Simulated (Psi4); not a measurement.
# CH6ClNSi (SMILES C[SiH](N)Cl) at wB97M-V/6-31G(d) (spherical functions)

What is the vertical ionisation energy of CH6ClNSi at wB97M-V/6-31G* (spherical functions)? 

The results are computed with Psi4 1.11.

2 further runs of the same task are left out: 2 set aside as unsound or not needed.

### 1 The structure to begin with

CH6ClNSi: 10 atoms, total charge 0, spin state singlet. As SMILES, `C[SiH](N)Cl`. The shape is that of a PBE0-D4/def2-TZVP optimisation. This is one conformer, not always the lowest.

Bond lengths: C1–Si2 1.853 Å, Si2–N3 1.706 Å, Si2–Cl4 2.081 Å, C1–H5 1.092 Å, C1–H6 1.092 Å, C1–H7 1.093 Å, Si2–H8 1.480 Å, N3–H9 1.008 Å, N3–H10 1.008 Å. Some angles: C1–Si2–N3 110.0°, C1–Si2–Cl4 106.9°, N3–Si2–Cl4 113.8°, C1–Si2–H8 113.9°, N3–Si2–H8 107.4°, Cl4–Si2–H8 105.0°, Si2–C1–H5 110.6°, Si2–C1–H6 110.4°, Si2–C1–H7 110.6°, Si2–N3–H9 120.0°.

### 2 A single-point energy at wB97M-V/6-31G(d) (spherical functions)

Input file ch6clnsi.py:

```python
import psi4

psi4.set_memory('2200 MB')
psi4.set_num_threads(1)
psi4.set_output_file('ch6clnsi.out', False)

molecule = psi4.geometry("""
C     -0.924300     0.960300    -0.429600
Si    -0.055600    -0.637600    -0.073400
N      1.200800    -0.379200     1.050800
Cl     0.594900    -1.392500    -1.900800
H     -1.720000     0.809500    -1.161600
H     -1.359500     1.369700     0.485000
H     -0.226900     1.694300    -0.841400
H     -0.936500    -1.689500     0.482600
H      1.847500     0.382600     0.917600
H      1.662700    -1.168700     1.473800
symmetry c1
no_reorient
no_com
""")

psi4.set_options({
    'puream': True,
    'e_convergence': 1e-09,
    'd_convergence': 1e-08,
    'scf_type': 'pk',
    'dft_radial_points': 99,
    'dft_spherical_points': 590,
})

energy_value = psi4.energy("wb97m-v/6-31G*")
print(f'wb97m-v/6-31G* energy: {energy_value:.10f} Eh')
for k, v in sorted(psi4.core.scalar_variables().items()):
    print(f'{k:45s} {v:18.10f}')
```

Started as:

```
python ch6clnsi.py
```

ch6clnsi.out:

```text
[...]
  Running in c1 symmetry.
[...]
  Nuclear repulsion =  222.145996722657117
[...]
  Multiplicity = 1
[...]
  Nalpha       = 25
  Nbeta        = 25
[...]
    Number of basis functions: 76
[...]
   @RKS iter   1:  -845.90008058550336   -3.60345e-01   8.84615e-03 DIIS/ADIIS
[...]
   @RKS iter  12:  -846.11653027279090   -1.70530e-12   2.80548e-09 DIIS
[...]
    Orbital Energies [Eh]
    ---------------------
    Doubly Occupied:
       1A   -101.833693     2A    -66.437392     3A    -14.503861
       4A    -10.336335     5A     -9.615263     6A     -7.317740
       7A     -7.312723     8A     -7.312598     9A     -5.471703
      10A     -3.786999    11A     -3.784749    12A     -3.783717
      13A     -0.984097    14A     -0.924391    15A     -0.822543
      16A     -0.635382    17A     -0.606149    18A     -0.530163
      19A     -0.520199    20A     -0.489971    21A     -0.461211
      22A     -0.448083    23A     -0.407131    24A     -0.388649
      25A     -0.367299
[...]
  @RKS Final Energy:  -846.11653027279090
   => Energetics <=
    Nuclear Repulsion Energy =            222.1459967226571166
    One-Electron Energy =               -1608.4401223757815842
    Two-Electron Energy =                 587.9177619468496232
    DFT Exchange-Correlation Energy =     -47.9422761747742001
    Empirical Dispersion Energy =           0.0000000000000000
    VV10 Nonlocal Energy =                  0.2021096082581113
    Total Energy =                       -846.1165302727908966
[...]
 Multipole Moments:
 ------------------------------------------------------------------------------------
     Multipole            Electronic (a.u.)      Nuclear  (a.u.)        Total (a.u.)
 ------------------------------------------------------------------------------------
 L = 1.  Multiply by 2.5417464519 to convert [e a0] to [Debye]
 Dipole X            :        -21.4569452           21.6600408            0.2030956
 Dipole Y            :         53.6293701          -53.0892099            0.5401602
 Dipole Z            :         52.1465452          -51.4141566            0.7323886
 Magnitude           :                                                    0.9324237
[...]
```

Standard output:

```text
wb97m-v/6-31G* energy: -846.1165302728 Eh
CURRENT ENERGY                                   -846.1165302728
CURRENT REFERENCE ENERGY                         -846.1165302728
DD SOLVATION ENERGY                                 0.0000000000
DFT FUNCTIONAL TOTAL ENERGY                      -846.1165302728
DFT TOTAL ENERGY                                 -846.1165302728
DFT VV10 ENERGY                                     0.2021096083
DFT XC ENERGY                                     -47.9422761748
GRID ELECTRONS ALPHA                               24.9999996881
GRID ELECTRONS BETA                                24.9999996881
GRID ELECTRONS TOTAL                               49.9999993763
NUCLEAR REPULSION ENERGY                          222.1459967227
ONE-ELECTRON ENERGY                             -1608.4401223758
PCM POLARIZATION ENERGY                             0.0000000000
PE ENERGY                                           0.0000000000
SCF ITERATION ENERGY                             -846.1165302728
SCF ITERATIONS                                     12.0000000000
SCF TOTAL ENERGY                                 -846.1165302728
TWO-ELECTRON ENERGY                               587.9177619468
XC GRID RADIAL POINTS                              99.0000000000
XC GRID SPHERICAL POINTS                          590.0000000000
XC GRID TOTAL POINTS                           550694.0000000000
```

It took 3.4 min on 1 thread of Intel Xeon Platinum 8375C at 2.90GHz (Ice Lake), shared host; peak memory 1.6 GiB.

### 3 The doublet cation at the same level

Input file run.py:

```python
import psi4

psi4.set_memory('2200 MB')
psi4.set_num_threads(1)
psi4.core.set_output_file('output.dat', False)

mol = psi4.geometry("""
1 2
C     -0.924300     0.960300    -0.429600
Si    -0.055600    -0.637600    -0.073400
N      1.200800    -0.379200     1.050800
Cl     0.594900    -1.392500    -1.900800
H     -1.720000     0.809500    -1.161600
H     -1.359500     1.369700     0.485000
H     -0.226900     1.694300    -0.841400
H     -0.936500    -1.689500     0.482600
H      1.847500     0.382600     0.917600
H      1.662700    -1.168700     1.473800
symmetry c1
""")

options = {'basis': '6-31G*', 'reference': 'uks', 'puream': True, 'e_convergence': 1e-09, 'd_convergence': 1e-08, 'scf_type': 'pk', 'dft_radial_points': 99, 'dft_spherical_points': 590, 'maxiter': 100}
psi4.set_options(options)

e_tot, wfn = psi4.energy("wb97m-v", molecule=mol, return_wfn=True)
print(f'wb97m-v energy: {e_tot:.10f} Eh')
for k, v in sorted(psi4.core.scalar_variables().items()):
    print(f'{k:45s} {v:18.10f}')
```

Started as:

```
python run.py
```

output.dat:

```text
[...]
  Running in c1 symmetry.
[...]
  Nuclear repulsion =  222.145996722657117
[...]
  Multiplicity = 2
[...]
  Nalpha       = 25
  Nbeta        = 24
[...]
    Number of basis functions: 76
[...]
   @UKS iter   1:  -845.51042812996593    2.93071e-02   8.51203e-03 DIIS/ADIIS
[...]
   @UKS iter  29:  -845.74138894380985   -6.82121e-12   5.23287e-09 DIIS
[...]
   @S^2 Observed:                7.580586479E-01
[...]
    Orbital Energies [Eh]
    ---------------------
    Alpha Occupied:
       1A   -102.061263     2A    -66.657405     3A    -14.875580
       4A    -10.514756     5A     -9.840953     6A     -7.546616
       7A     -7.538673     8A     -7.536546     9A     -5.695540
      10A     -4.011235    11A     -4.008951    12A     -4.005525
      13A     -1.329037    14A     -1.146169    15A     -1.006380
      16A     -0.930798    17A     -0.911956    18A     -0.779642
      19A     -0.752806    20A     -0.696847    21A     -0.680911
      22A     -0.651322    23A     -0.645790    24A     -0.617808
      25A     -0.589315
    Alpha Virtual:
[...]
  @UKS Final Energy:  -845.74138894380985
   => Energetics <=
    Nuclear Repulsion Energy =            222.1459967226571166
    One-Electron Energy =               -1596.7873433336203561
    Two-Electron Energy =                 576.4727539320653023
    DFT Exchange-Correlation Energy =     -47.7722933672157239
    Empirical Dispersion Energy =           0.0000000000000000
    VV10 Nonlocal Energy =                  0.1994971023038150
    Total Energy =                       -845.7413889438098522
[...]
 Multipole Moments:
 ------------------------------------------------------------------------------------
     Multipole            Electronic (a.u.)      Nuclear  (a.u.)        Total (a.u.)
 ------------------------------------------------------------------------------------
 L = 1.  Multiply by 2.5417464519 to convert [e a0] to [Debye]
 Dipole X            :          3.4811023           -2.4423036            1.0387986
 Dipole Y            :         -4.8036985            5.5045785            0.7008800
 Dipole Z            :         -3.6548308            5.8733932            2.2185624
 Magnitude           :                                                    2.5480099
[...]
```

Standard output:

```text
wb97m-v energy: -845.7413889438 Eh
CURRENT ENERGY                                   -845.7413889438
CURRENT REFERENCE ENERGY                         -845.7413889438
DD SOLVATION ENERGY                                 0.0000000000
DFT FUNCTIONAL TOTAL ENERGY                      -845.7413889438
DFT TOTAL ENERGY                                 -845.7413889438
DFT VV10 ENERGY                                     0.1994971023
DFT XC ENERGY                                     -47.7722933672
GRID ELECTRONS ALPHA                               24.9999997118
GRID ELECTRONS BETA                                23.9999998088
GRID ELECTRONS TOTAL                               48.9999995207
NUCLEAR REPULSION ENERGY                          222.1459967227
ONE-ELECTRON ENERGY                             -1596.7873433336
PCM POLARIZATION ENERGY                             0.0000000000
PE ENERGY                                           0.0000000000
SCF ITERATION ENERGY                             -845.7413889438
SCF ITERATIONS                                     29.0000000000
SCF TOTAL ENERGY                                 -845.7413889438
TWO-ELECTRON ENERGY                               576.4727539321
XC GRID RADIAL POINTS                              99.0000000000
XC GRID SPHERICAL POINTS                          590.0000000000
XC GRID TOTAL POINTS                           550695.0000000000
```

Wall time 8.4 min (1 thread of Intel Xeon Platinum 8375C at 2.90GHz (Ice Lake), shared host); peak memory 1.6 GiB.

### 4 Results

Level: wB97M-V/6-31G* (spherical functions).

```
                                          quantity          value
                    singlet CH6ClNSi: total energy  -846.11653 Eh
                   singlet CH6ClNSi: dipole moment         2.37 D
                     singlet CH6ClNSi: HOMO energy       -9.99 eV
                     singlet CH6ClNSi: LUMO energy        3.29 eV
                   singlet CH6ClNSi: HOMO–LUMO gap       13.28 eV
                      doublet cation: total energy  -845.74139 Eh
doublet cation: HOMO energy (highest over α and β)      -15.96 eV
 doublet cation: LUMO energy (lowest over α and β)      -10.35 eV
                              doublet cation: ⟨S²⟩          0.758
vertical ionisation energy (to the doublet cation)      10.208 eV
```

In words: The vertical ionisation energy comes to 10.21 eV (985 kJ/mol). The negative HOMO energy of the first species, 9.99 eV, lies 0.21 eV below that difference.
